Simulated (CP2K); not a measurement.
**CH6Cl2Si2 (SMILES Cl[SiH2]C[SiH2]Cl) at GFN2-xTB**

Aim: the energy change on altering one bond length of CH6Cl2Si2 at GFN2-xTB, from 2 runs. 

Program for the calculation: CP2K 2026.2.

1 further run of the same task is left out (set aside as unsound or not needed).

## (1) The structure to begin with

The species is CH6Cl2Si2 (11 atoms), meant as a singlet with charge 0. SMILES: `Cl[SiH2]C[SiH2]Cl`. Geometry: a rough force-field guess. This is one conformer, not always the lowest.

Bond lengths: Cl1–Si2 2.008 Å, Si2–C3 1.858 Å, C3–Si4 1.831 Å, Si4–Cl5 2.063 Å, Si2–H6 1.544 Å, Si2–H7 1.467 Å, C3–H8 1.079 Å, C3–H9 1.082 Å, Si4–H10 1.454 Å, Si4–H11 1.488 Å. Some angles: Cl1–Si2–C3 109.4°, Si2–C3–Si4 108.1°, C3–Si4–Cl5 110.2°, Cl1–Si2–H6 105.0°, Cl1–Si2–H7 110.0°, C3–Si2–H6 110.1°, C3–Si2–H7 112.5°, Si2–C3–H8 111.9°, Si2–C3–H9 110.1°, Si4–C3–H8 112.1°.

## (2) Energy and gradient at GFN2-xTB

Contents of molecule.xyz:

```xyz
11

Cl    -0.264800     1.472900    -2.871900
Si    -0.058500     1.190100    -0.894700
C     -0.156500    -0.626100    -0.517700
Si     0.193800    -0.856400     1.264400
Cl    -1.438300    -0.287000     2.391000
H      1.349900     1.725100    -0.558800
H     -1.066700     1.970100    -0.169000
H     -1.109300    -1.045500    -0.802200
H      0.570000    -1.168300    -1.108200
H      0.428300    -2.263300     1.545200
H      1.377300    -0.084700     1.729900
```

Contents of job.inp:

```
&GLOBAL
    PROJECT job
    RUN_TYPE ENERGY_FORCE
    PRINT_LEVEL MEDIUM
&END GLOBAL

&FORCE_EVAL
    METHOD Quickstep
    &DFT
        &QS
            METHOD XTB
            EPS_DEFAULT 1.0E-10
            &XTB
                GFN_TYPE TBLITE
                &TBLITE
                    METHOD GFN2
                &END TBLITE
                CHECK_ATOMIC_CHARGES F
            &END XTB
        &END QS
        &POISSON
            PERIODIC NONE
            POISSON_SOLVER ANALYTIC
        &END POISSON
        &SCF
            SCF_GUESS ATOMIC
            EPS_SCF 1.0E-07
            MAX_SCF 150
            ADDED_MOS 2
            &DIAGONALIZATION
                ALGORITHM STANDARD
            &END DIAGONALIZATION
            &MIXING
                METHOD DIRECT_P_MIXING
                ALPHA 0.4
            &END MIXING
            &SMEAR ON
                METHOD FERMI_DIRAC
                ELECTRONIC_TEMPERATURE [K] 300
            &END SMEAR
        &END SCF
        &PRINT
            &MOMENTS
                PERIODIC F
                REFERENCE COM
                MAX_MOMENT 1
            &END MOMENTS
            &MO ON
                ENERGIES T
                OCCUPATION_NUMBERS T
                NDIGITS 6
                &EACH
                    QS_SCF 0
                &END EACH
                ADD_LAST NUMERIC
            &END MO
            &HIRSHFELD OFF
            &END HIRSHFELD
        &END PRINT
    &END DFT
    &SUBSYS
        &CELL
            ABC 14.8 16.2 17.3
            PERIODIC NONE
        &END CELL
        &TOPOLOGY
            COORD_FILE_NAME molecule.xyz
            COORD_FILE_FORMAT XYZ
            &CENTER_COORDINATES
            &END CENTER_COORDINATES
        &END TOPOLOGY
    &END SUBSYS
    &PRINT
        &FORCES ON
        &END FORCES
    &END PRINT
&END FORCE_EVAL
```

Command:

```console
$ OMP_NUM_THREADS=1 cp2k.psmp -i job.inp > job.out 2>&1
```

The log of the run:

```text
CP2K| version string:                                       CP2K version 2026.2
[...]
 GLOBAL| Method name                                                        CP2K
[...]
 GLOBAL| Run type                                                   ENERGY_FORCE
[...]
                             - Atoms:                                         11
[...]
                             - Spherical basis functions:                     46
[...]
 Number of electrons:                                                         32
[...]
  *** SCF run converged in    23 steps ***
[...]
  Fermi energy:                                                -0.24375890201851
[...]
 TB_DIPOLE| Moment [Debye]          1.59068081      -0.80712825       0.49031628
 TB_DIPOLE| Derivative [a.u.]       0.00000000       0.00000000       0.00000000
[...]
 ENERGY| Total FORCE_EVAL ( QS ) energy [hartree]            -17.842319606889205
 FORCES| Atomic forces [hartree/bohr]
 FORCES|   Atom     x               y               z               |f|
 FORCES|      1 -1.61547654E-03  7.66485056E-04 -2.85046476E-03   3.36487937E-03
 FORCES|      2  1.77269064E-02  2.77490778E-02 -1.83428256E-03   3.29790710E-02
 FORCES|      3 -1.76875232E-03 -3.69479324E-03 -1.80979073E-02   1.85557061E-02
 FORCES|      4  2.90566308E-03 -2.43130086E-03  4.07724242E-02   4.09480730E-02
 FORCES|      5  1.08090428E-02 -2.63847839E-03 -7.74463743E-03   1.35564148E-02
 FORCES|      6 -1.92039485E-02 -7.50803457E-03 -3.57157803E-03   2.09264997E-02
 FORCES|      7  1.87960045E-03 -1.75664018E-03 -2.37393452E-03   3.50060676E-03
 FORCES|      8 -7.91785068E-03 -1.16437612E-03 -4.46130764E-04   8.01543285E-03
 FORCES|      9  5.28202572E-03 -2.04629562E-03 -2.59037669E-03   6.22873766E-03
 FORCES|     10  1.43986395E-05 -3.84732922E-03  1.69656230E-03   4.20481547E-03
 FORCES|     11 -8.11160901E-03 -3.42831463E-03 -2.95967453E-03   9.29038295E-03
 FORCES| Sum     1.38777878E-17 -2.73218947E-17 -1.47451495E-16
 FORCES| Total atomic force                                       1.50602199E-16
[...]
```

It took 0.26 s on 1 thread of Arm Neoverse V2, shared host.

## (3) The distorted shape at the same level

Contents of molecule.xyz:

```xyz
11

Cl    -0.299826     1.495927    -3.050091
Si    -0.093526     1.213127    -1.072891
C     -0.191526    -0.603073    -0.695891
Si     0.193800    -0.856400     1.264400
Cl    -1.438300    -0.287000     2.391000
H      1.314874     1.748127    -0.736991
H     -1.101726     1.993127    -0.347191
H     -1.144326    -1.022473    -0.980391
H      0.534974    -1.145273    -1.286391
H      0.428300    -2.263300     1.545200
H      1.377300    -0.084700     1.729900
```

Contents of calc.inp:

```
&GLOBAL
 PROJECT calc
 RUN_TYPE ENERGY_FORCE
 PRINT_LEVEL MEDIUM
&END GLOBAL

&FORCE_EVAL
 METHOD QUICKSTEP
 &DFT
  &QS
   METHOD XTB
   EPS_DEFAULT 1.0E-10
   &XTB
    GFN_TYPE TBLITE
    &TBLITE
     METHOD GFN2
    &END TBLITE
    CHECK_ATOMIC_CHARGES F
   &END XTB
  &END QS
  &POISSON
   PERIODIC NONE
   POISSON_SOLVER ANALYTIC
  &END POISSON
  &SCF
   SCF_GUESS ATOMIC
   EPS_SCF 1.0E-07
   MAX_SCF 150
   ADDED_MOS 2
   &DIAGONALIZATION
    ALGORITHM STANDARD
   &END DIAGONALIZATION
   &MIXING
    METHOD DIRECT_P_MIXING
    ALPHA 0.4
   &END MIXING
   &SMEAR ON
    METHOD FERMI_DIRAC
    ELECTRONIC_TEMPERATURE [K] 300
   &END SMEAR
  &END SCF
  &PRINT
   &MOMENTS
    PERIODIC F
    REFERENCE COM
    MAX_MOMENT 1
   &END MOMENTS
   &MO ON
    ENERGIES T
    OCCUPATION_NUMBERS T
    NDIGITS 6
    &EACH
     QS_SCF 0
    &END EACH
    ADD_LAST NUMERIC
   &END MO
   &HIRSHFELD OFF
   &END HIRSHFELD
  &END PRINT
 &END DFT
 &SUBSYS
  &CELL
   ABC 14.8 16.3 17.4
   PERIODIC NONE
  &END CELL
  &TOPOLOGY
   COORD_FILE_NAME molecule.xyz
   COORD_FILE_FORMAT XYZ
   &CENTER_COORDINATES
   &END CENTER_COORDINATES
  &END TOPOLOGY
 &END SUBSYS
 &PRINT
  &FORCES ON
  &END FORCES
 &END PRINT
&END FORCE_EVAL
```

Command:

```console
$ OMP_NUM_THREADS=1 cp2k.psmp -i calc.inp > calc.out 2>&1
```

The log of the run:

```text
CP2K| version string:                                       CP2K version 2026.2
[...]
 GLOBAL| Method name                                                        CP2K
[...]
 GLOBAL| Run type                                                   ENERGY_FORCE
[...]
                             - Atoms:                                         11
[...]
                             - Spherical basis functions:                     46
[...]
 Number of electrons:                                                         32
[...]
  *** SCF run converged in    25 steps ***
[...]
  Fermi energy:                                                -0.24325547819436
[...]
 TB_DIPOLE| Moment [Debye]          1.66025554      -1.08735851       0.84270872
 TB_DIPOLE| Derivative [a.u.]       0.00000000       0.00000000       0.00000000
[...]
 ENERGY| Total FORCE_EVAL ( QS ) energy [hartree]            -17.840809587881619
 FORCES| Atomic forces [hartree/bohr]
 FORCES|   Atom     x               y               z               |f|
 FORCES|      1 -1.74642939E-03  1.13897184E-03 -3.64343490E-03   4.19784353E-03
 FORCES|      2  1.84318147E-02  2.44585555E-02  2.43139287E-03   3.07223762E-02
 FORCES|      3  8.35836979E-03 -9.43991794E-03  3.29947945E-02   3.53218185E-02
 FORCES|      4 -7.71122199E-03  5.53922210E-03 -1.65190779E-02   1.90532376E-02
 FORCES|      5  1.07921516E-02 -2.52177770E-03 -9.02436000E-03   1.42922696E-02
 FORCES|      6 -1.88987261E-02 -7.21015766E-03 -3.58259963E-03   2.05422307E-02
 FORCES|      7  1.58181255E-03 -1.45497396E-03 -2.44223887E-03   3.25324620E-03
 FORCES|      8 -7.25266744E-03 -1.72024442E-03  3.62036729E-03   8.28658465E-03
 FORCES|      9  6.00721132E-03 -2.82831751E-03  1.26561053E-03   6.75927051E-03
 FORCES|     10 -6.96765924E-04 -3.10381756E-03 -3.41667192E-04   3.19935973E-03
 FORCES|     11 -8.86554901E-03 -2.85754266E-03 -4.75878668E-03   1.04599025E-02
 FORCES| Sum    -2.09901541E-16 -8.89045781E-17  1.64798730E-16
 FORCES| Total atomic force                                       2.81285091E-16
[...]
```

Run time: 0.26 s. Hardware: 1 thread of Arm Neoverse V2, shared host.

## (4) Results

Level: GFN2-xTB.

| quantity | value |
| --- | --- |
| first shape: total energy | -17.84232 Eh |
| first shape: dipole moment (from atomic charges alone) | 1.85 D |
| first shape: HOMO energy | -11.30 eV |
| first shape: LUMO energy | -5.75 eV |
| first shape: HOMO–LUMO gap | 5.55 eV |
| first shape: largest force on an atom | 2.106 eV/Å |
| distorted shape: total energy | -17.84081 Eh |
| distorted shape: dipole moment (from atomic charges alone) | 2.16 D |
| distorted shape: HOMO energy | -11.15 eV |
| distorted shape: LUMO energy | -5.74 eV |
| distorted shape: HOMO–LUMO gap | 5.41 eV |
| distorted shape: largest force on an atom | 1.816 eV/Å |
| energy change with the C3–Si4 bond stretched from 1.831 to 2.014 Å | 0.041 eV |

With the C3–Si4 bond stretched from 1.831 to 2.014 Å the energy rises by 0.04 eV (0.9 kcal/mol). The first shape isn't relaxed at this level, so the change isn't measured from a minimum. The largest force (first shape) is 2.11 eV/Å: the shape isn't a stationary point for this species at this level. The dipole (first shape) comes from point charges on the atoms alone, without atomic dipoles, so it is partial. The dipole (distorted shape) comes from point charges on the atoms alone, without atomic dipoles, so it is partial.
